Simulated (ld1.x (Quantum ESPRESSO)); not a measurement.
**Pseudopotential generation for At: TM, PBE**

Do these settings give a usable potential? It is generated, then checked for transferability, scattering, ghosts and hardness.

Program: ld1.x (Quantum ESPRESSO) 7.5. Reference atom: PBE, fully relativistic, spherical and spin-unpolarised. All values are calculated.

### 1 The atom and the settings

The settings as typed:

```
element                        : astatine (At, Z = 85)
type                           : norm-conserving Troullier–Martins (Kleinman–Bylander form)
frozen core                    : [Kr] 4d10 4f14
valence charge                 : 25
reference configuration        : 5s2 5p6 5d10 6s1.5 6p5.5
partial waves                  : 5s (bound): rc 1.10 bohr; 5p (bound): rc 1.40 bohr; 5d (bound): rc 1.65 bohr
occupied shells without a wave : 6p, 6s
local potential                : the d channel
core correction                : a·sin(br)/r model core inside 0.55 bohr
```

An earlier all-electron run gives the scale for the radii.

All-electron outer shells of the reference configuration (PBE, scalar-relativistic, ld1.x):

```
shell  level (eV)  outermost node (bohr)  outermost maximum (bohr)
   4d     -489.55                   0.18                      0.37
   4f     -195.36                      –                      0.33
   5s     -187.38                   0.43                      0.74
   5p     -117.67                   0.46                      0.82
   5d      -40.40                   0.49                      0.97
   6s      -19.85                   0.93                      1.70
   6p       -6.98                   1.07                      2.16
```

### 2 Generating the potential

At.in

```
 &input
   title='At', zed=85., rel=2, dft='PBE', iswitch=3,
   config='[Xe] 4f14 5d10 6s1.5 6p5.5', rel_dist='average',
   nld=5, rlderiv=1.80, eminld=-16.0, emaxld=5.0, deld=0.04
 /
 &inputp
   pseudotype=2, tm=.true., lloc=2,
   nlcc=.true., rcore=0.55,
   file_pseudopw='At.UPF', file_wfcaegen='ae.wfc', file_wfcncgen='nc.wfc', file_beta='beta', file_chi='chi'
 /
3
5S  1  0   2.00   0.00  1.10  1.10  0.0
5P  2  1   6.00   0.00  1.40  1.40  0.0
5D  3  2  10.00   0.00  1.65  1.65  0.0
 &test
   configts(1)='5s2 5p6 5d10 6s1.5 6p5.5'
 /
```

Launch:

```
ld1.x < At.in > At.out
```

What the program wrote to At.out (without the banner and most projector matrices):

```text
     Program LD1 v.7.5
     --------------------------- All-electron run ----------------------------

     At
     dirac relativistic calculation

     atomic number is 85.00
     dft =PBE   lsd =0 sic =0 latt =0  beta=0.20 tr2=1.0E-14
     Exchange-correlation= PBE
                           (   1   4   3   4   0   0   0)
     mesh =1285 r(mesh) = 100.21809 a.u. xmin = -7.00 dx = 0.01250
     1 Ry =  13.60569312 eV, c = 137.03599908

     n l j   nl                  e(Ry)          e(Ha)          e(eV)
     Spin orbit split results
     1 0 0.5 1S 1( 2.00)     -7038.1667     -3519.0834    -95759.1369
     2 0 0.5 2S 1( 2.00)     -1274.7243      -637.3622    -17343.5083
     2 1 0.5 2P 1( 2.00)     -1225.5952      -612.7976    -16675.0720
     2 1 1.5 2P 1( 4.00)     -1034.4423      -517.2211    -14074.3040
     3 0 0.5 3S 1( 2.00)      -310.9971      -155.4985     -4231.3309
     3 1 0.5 3P 1( 2.00)      -288.8057      -144.4028     -3929.4012
     3 1 1.5 3P 1( 4.00)      -245.7120      -122.8560     -3343.0818
     4 0 0.5 4S 1( 2.00)       -73.2787       -36.6393      -997.0069
     4 1 0.5 4P 1( 2.00)       -63.5513       -31.7756      -864.6594
     4 1 1.5 4P 1( 4.00)       -52.7899       -26.3949      -718.2426
     3 2 1.5 3D 1( 4.00)      -209.7061      -104.8530     -2853.1962
     3 2 2.5 3D 1( 6.00)      -200.6481      -100.3240     -2729.9563
     5 0 0.5 5S 1( 2.00)       -13.7108        -6.8554      -186.5446
     5 1 0.5 5P 1( 2.00)       -10.2398        -5.1199      -139.3198
     5 1 1.5 5P 1( 4.00)        -8.0483        -4.0241      -109.5026
     4 2 1.5 4D 1( 4.00)       -37.0593       -18.5297      -504.2179
     4 2 2.5 4D 1( 6.00)       -35.0534       -17.5267      -476.9260
     4 3 2.5 4F 1( 6.00)       -14.5573        -7.2787      -198.0622
     4 3 3.5 4F 1( 8.00)       -14.0801        -7.0400      -191.5689
     5 2 1.5 5D 1( 4.00)        -3.1211        -1.5606       -42.4651
     5 2 2.5 5D 1( 6.00)        -2.8328        -1.4164       -38.5427
     6 0 0.5 6S 1( 1.50)        -1.4482        -0.7241       -19.7042
     6 1 0.5 6P 1( 1.83)        -0.6775        -0.3388        -9.2180
     6 1 1.5 6P 1( 3.67)        -0.4542        -0.2271        -6.1804
     Averaged results
     1 0     1S 1( 2.00)     -7038.1667     -3519.0834    -95759.1369
     2 0     2S 1( 2.00)     -1274.7243      -637.3622    -17343.5083
     2 1     2P 1( 6.00)     -1098.1599      -549.0800    -14941.2267
     3 0     3S 1( 2.00)      -310.9971      -155.4985     -4231.3309
     3 1     3P 1( 6.00)      -260.0765      -130.0383     -3538.5216
     4 0     4S 1( 2.00)       -73.2787       -36.6393      -997.0069
     4 1     4P 1( 6.00)       -56.3770       -28.1885      -767.0482
     3 2     3D 1(10.00)      -204.2713      -102.1356     -2779.2523
     5 0     5S 1( 2.00)       -13.7108        -6.8554      -186.5446
     5 1     5P 1( 6.00)        -8.7788        -4.3894      -119.4417
     4 2     4D 1(10.00)       -35.8558       -17.9279      -487.8427
     4 3     4F 1(14.00)       -14.2846        -7.1423      -194.3518
     5 2     5D 1(10.00)        -2.9482        -1.4741       -40.1117
     6 0     6S 1( 1.50)        -1.4482        -0.7241       -19.7042
     6 1     6P 1( 5.50)        -0.5287        -0.2643        -7.1929

     final scf error:  3.9E-15 reached in  29 iterations

     Etot =  -45854.835233 Ry,  -22927.417616 Ha, -623886.816384 eV

     Ekin =   54162.924791 Ry,   27081.462396 Ha,  736924.133355 eV
     Encl = -116700.135030 Ry,  -58350.067515 Ha,-1587786.224627 eV
     Eh   =   17513.727065 Ry,    8756.863533 Ha,  238286.395889 eV
     Exc  =    -831.352060 Ry,    -415.676030 Ha,  -11311.121000 eV

     normalization and overlap integrals

     s(1S/1S) =  1.000000  <r> =   0.0153  <r2> =    0.0003  r(max) =   0.0093
     s(2S/2S) =  1.000000  <r> =   0.0636  <r2> =    0.0049  r(max) =   0.0541
     s(2P/2P) =  1.000000  <r> =   0.0520  <r2> =    0.0034  r(max) =   0.0400
     s(2P/2P) =  1.000000  <r> =   0.0613  <r2> =    0.0046  r(max) =   0.0477
     s(3S/3S) =  1.000000  <r> =   0.1652  <r2> =    0.0314  r(max) =   0.1526
     s(3P/3P) =  1.000000  <r> =   0.1559  <r2> =    0.0284  r(max) =   0.1433
     s(3P/3P) =  1.000000  <r> =   0.1728  <r2> =    0.0347  r(max) =   0.1584
     s(4S/4S) =  1.000000  <r> =   0.3630  <r2> =    0.1489  r(max) =   0.3438
     s(4P/4P) =  1.000000  <r> =   0.3632  <r2> =    0.1503  r(max) =   0.3395
     s(4P/4P) =  1.000000  <r> =   0.3983  <r2> =    0.1803  r(max) =   0.3753
     s(3D/3D) =  1.000000  <r> =   0.1498  <r2> =    0.0263  r(max) =   0.1234
     s(3D/3D) =  1.000000  <r> =   0.1549  <r2> =    0.0280  r(max) =   0.1281
     s(5S/5S) =  1.000000  <r> =   0.7893  <r2> =    0.6973  r(max) =   0.7370
     s(5P/5P) =  1.000000  <r> =   0.8348  <r2> =    0.7841  r(max) =   0.7652
     s(5P/5P) =  1.000000  <r> =   0.9203  <r2> =    0.9532  r(max) =   0.8456
     s(4D/4D) =  1.000000  <r> =   0.4000  <r2> =    0.1847  r(max) =   0.3614
     s(4D/4D) =  1.000000  <r> =   0.4110  <r2> =    0.1948  r(max) =   0.3706
     s(4F/4F) =  1.000000  <r> =   0.4149  <r2> =    0.2044  r(max) =   0.3270
     s(4F/4F) =  1.000000  <r> =   0.4208  <r2> =    0.2102  r(max) =   0.3312
     s(5D/5D) =  1.000000  <r> =   1.1012  <r2> =    1.3918  r(max) =   0.9463
     s(5D/5D) =  1.000000  <r> =   1.1381  <r2> =    1.4883  r(max) =   0.9825
     s(6S/6S) =  1.000000  <r> =   1.9494  <r2> =    4.2836  r(max) =   1.7029
     s(6P/6P) =  1.000000  <r> =   2.3549  <r2> =    6.3493  r(max) =   1.9785
     s(6P/6P) =  1.000000  <r> =   2.7262  <r2> =    8.5581  r(max) =   2.2420

     ------------------------ End of All-electron run ------------------------

     --------------------- Generating NC pseudopotential ---------------------

      Generating local pot.: lloc=2, j= 1.50, matching radius rcloc =   1.6500

      Generating local pot.: lloc=2, j= 2.50, matching radius rcloc =   1.6500

      Computing core charge for nlcc:

       r > 0.55 : true rho core
       r < 0.55 : rho core = a sin(br)/r    a= 145.51  b=   4.74

      Integrated core pseudo-charge :  30.00

     Fully relativistic calculation: |psi|^2

     Wfc 5S LC norm =  0.99916451 SC norm =  0.00083541 missing  0.00000008

     Wfc 5P LC norm =  0.99925387 SC norm =  0.00074602 missing  0.00000010

     Wfc 5P LC norm =  0.99937055 SC norm =  0.00062880 missing  0.00000065

      Wfc   5S  rcut= 1.113  Using Troullier-Martins method

      Wfc   5P  rcut= 1.394  Using Troullier-Martins method

      Wfc   5P  rcut= 1.394  Using Troullier-Martins method

     ------------------- End of pseudopotential generation -------------------

     [... the all-electron block is printed once more ...]


     Computing logarithmic derivative in   1.80150

       Warning: n=1, l=0 expected 0 nodes, found 1
       Setting wfc to zero for this iteration
       (This warning will only be printed once per wavefunction)

       Warning: n=2, l=1 expected 0 nodes, found 1
       Setting wfc to zero for this iteration
       (This warning will only be printed once per wavefunction)

     Computing logarithmic derivative in   1.80150
     Computing the partial wave expansion
     R is outside the sphere for l=    0 j= 0.50
     R is outside the sphere for l=    1 j= 0.50
     R is outside the sphere for l=    1 j= 1.50
       no projector for channel:   2
       no projector for channel:   2

     ---------------------- Testing the pseudopotential ----------------------

     At
     dirac relativistic calculation

     atomic number is 85.00   valence charge is 25.00
     dft =PBE   lsd =0 sic =0 latt =0  beta=0.20 tr2=1.0E-14
     mesh =1285 r(mesh) = 100.21809 xmin = -7.00 dx = 0.01250

     n l  j  nl             e AE (Ry)       e PS (Ry)    De AE-PS (Ry)
     1 0 0.5 5S   1( 2.00)      -13.71077      -13.71080        0.00003
     2 1 0.5 5P   1( 2.00)      -10.23982      -10.23981       -0.00001
     2 1 1.5 5P   1( 4.00)       -8.04830       -8.04831        0.00001
     3 2 1.5 5D   1( 4.00)       -3.12113       -2.94476       -0.17637  !
     3 2 2.5 5D   1( 6.00)       -2.83284       -2.94476        0.11192  !
     2 0 0.5 6S   1( 1.50)       -1.44823       -1.30430       -0.14393  !
     3 1 0.5 6P   1( 1.83)       -0.67751       -0.80264        0.12513  !
     3 1 1.5 6P   1( 3.67)       -0.45425       -0.47010        0.01585  !

     eps = 7.8E-15  iter = 20

     Etot =  -45854.835233 Ry,  -22927.417616 Ha, -623886.816384 eV
     Etotps =  -636.500299 Ry,    -318.250149 Ha,   -8660.027740 eV

     Ekin =     158.303526 Ry,      79.151763 Ha,    2153.829198 eV
     Encl =   -1069.863434 Ry,    -534.931717 Ha,  -14556.233569 eV
     Ehrt =     426.522521 Ry,     213.261261 Ha,    5803.134536 eV
     Ecxc =    -154.607136 Ry,     -77.303568 Ha,   -2103.537251 eV
     (Ecc =    -103.727250 Ry,     -51.863625 Ha,   -1411.281128 eV)
     Epseu=       3.144224 Ry,       1.572112 Ha,      42.779346 eV

     ---------------------- End of pseudopotential test ----------------------
```

Wall time 1.9 s (1 thread, shared host). (Generation and the later configuration tests together.)

[end of part 1 of 2]
